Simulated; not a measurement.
# Mo3Ru: from a guess to a relaxed structure

Aim: relax a trial structure of Mo3Ru and see where it ends.

Method: DFT PBE, scalar-relativistic, plane waves, PAW.

### 1 The starting structure

It takes space group P-6m2 (No. 187, hexagonal). Conventional cell: a = 2.755 Å, b = 2.755 Å, c = 10.247 Å, α = 90.00°, β = 90.00°, γ = 120.00°. Mo (site symmetry 3m) has 9 Mo at 2.75 to 3.02 Å and 3 Ru at 3.02 Å as nearest neighbours. Around Mo (site symmetry -6m2) lie 12 Mo at 2.75 to 3.02 Å. Ru (site symmetry -6m2) has 6 Ru at 2.75 Å and 6 Mo at 3.02 Å as nearest neighbours.

Coordinates:

```xyz
4
Lattice="2.7547 0.0000 0.0000 -1.3774 2.3856 0.0000 0.0000 0.0000 10.2471" Properties=species:S:1:pos:R:3 pbc="T T T"
Mo    0.0000    1.5904    7.6853
Mo    0.0000    1.5904    2.5618
Mo    1.3774    0.7952    5.1235
Ru    1.3774    0.7952    0.0000
```

The start is an ordering of an alloy on its end members' structure types: elements ordered on the sites of the Zn type, Ru/Mo on Zn (P-6m2, No. 187).

### 2 The guess as it stands, on a coarse mesh

The input, input.yaml:

```yaml
crystal:
  lattice:
    - [2.75470179, 0.0, 0.0]
    - [-1.37735089, 2.38564173, 0.0]
    - [0.0, 0.0, 10.24707797]
  atoms:
    - { symbol: Mo, position: [0.33333333, 0.66666667, 0.75] }
    - { symbol: Mo, position: [0.33333333, 0.66666667, 0.25] }
    - { symbol: Mo, position: [0.66666667, 0.33333333, 0.5] }
    - { symbol: Ru, position: [0.66666667, 0.33333333, 0.0] }
basis:
  ecutwfc: 420
kpoints:
  mp_grid: { grid: [6, 6, 2] }
hamiltonian:
  xc: pbe
scf:
  occupations: { method: gaussian, width: 0.1 }
  lower_state_search: "off"
output:
  forces: true
  stress: true
  eigenvalues: true
```

Command:

```
$ dft run input.yaml --threads 1 --pin off --max-ram 2560MiB --backend cpu --events-out ev --progress --plain --runs-dir out
```

Log (excerpt; [...] marks lines left out):

```text
Warning: RAYON_NUM_THREADS=1 ignored (pool sized by the plan → 1); use --threads N
[...]
Pseudopotentials: kind: paw
Pseudopotential: Mo, paw, valence charge 14, recommended cutoff 420 eV (normal), Mo.paw
Pseudopotential: Ru, paw, valence charge 16, recommended cutoff 420 eV (normal), Ru.paw
Functional definition: PBE
[...]
Crystal: 4 atoms, lattice volume = 67.341 Å³
Basis set: ecut = 420 eV, 1313 PW (Γ), exchange–correlation on 40×40×144 points (8 copies of the dense FFT grid, shifted against one another)
Bands: 35, of which v1, the nominal top of the filled ones, is band 29 counted from 1 (28 counted from 0)
Symmetry: 12 space group operations
Space group: P-6m2 (ITA 187), of the structure as read, at distance tolerance 4.1e-5 Å
[...]
SCF converged after 7 iterations
Free energy (F): -20744.942133 eV
[...]
E sigma→0 (E₀):  -20744.927488 eV
Entropy (-TS):   -0.029291 eV (-7.323 meV/atom)
Fermi energy:    18.852223 eV
[...]
--- Forces (eV/Å), atoms counted from 1 ---
  atom   1  Mo     0.00000000     0.00000000     1.08743798
  atom   2  Mo     0.00000000    -0.00000000    -1.08743798
  atom   3  Mo    -0.00000000     0.00000000    -0.00000000
  atom   4  Ru    -0.00000000    -0.00000000    -0.00000000
[...]
--- Stress (GPa, compression-positive) ---
       -8.692514      -0.000000      -0.000000
       -0.000000      -8.692514       0.000000
       -0.000000       0.000000     -28.608188
  P = ⅓ Tr σ = -15.3311 GPa (-153.311 kbar)
--- Band table (eV; the first three rows and the last of 14) ---
[...]
```

Run time: 5.2 s. Hardware: 1 thread of AMD EPYC, shared host; peak memory 0.38 GiB.

The probe gives pressure -15.3 GPa, largest force 1.09 eV/Å, gap on this mesh none (metal). A cheap, loose relaxation comes first.

[end of part 1 of 3]
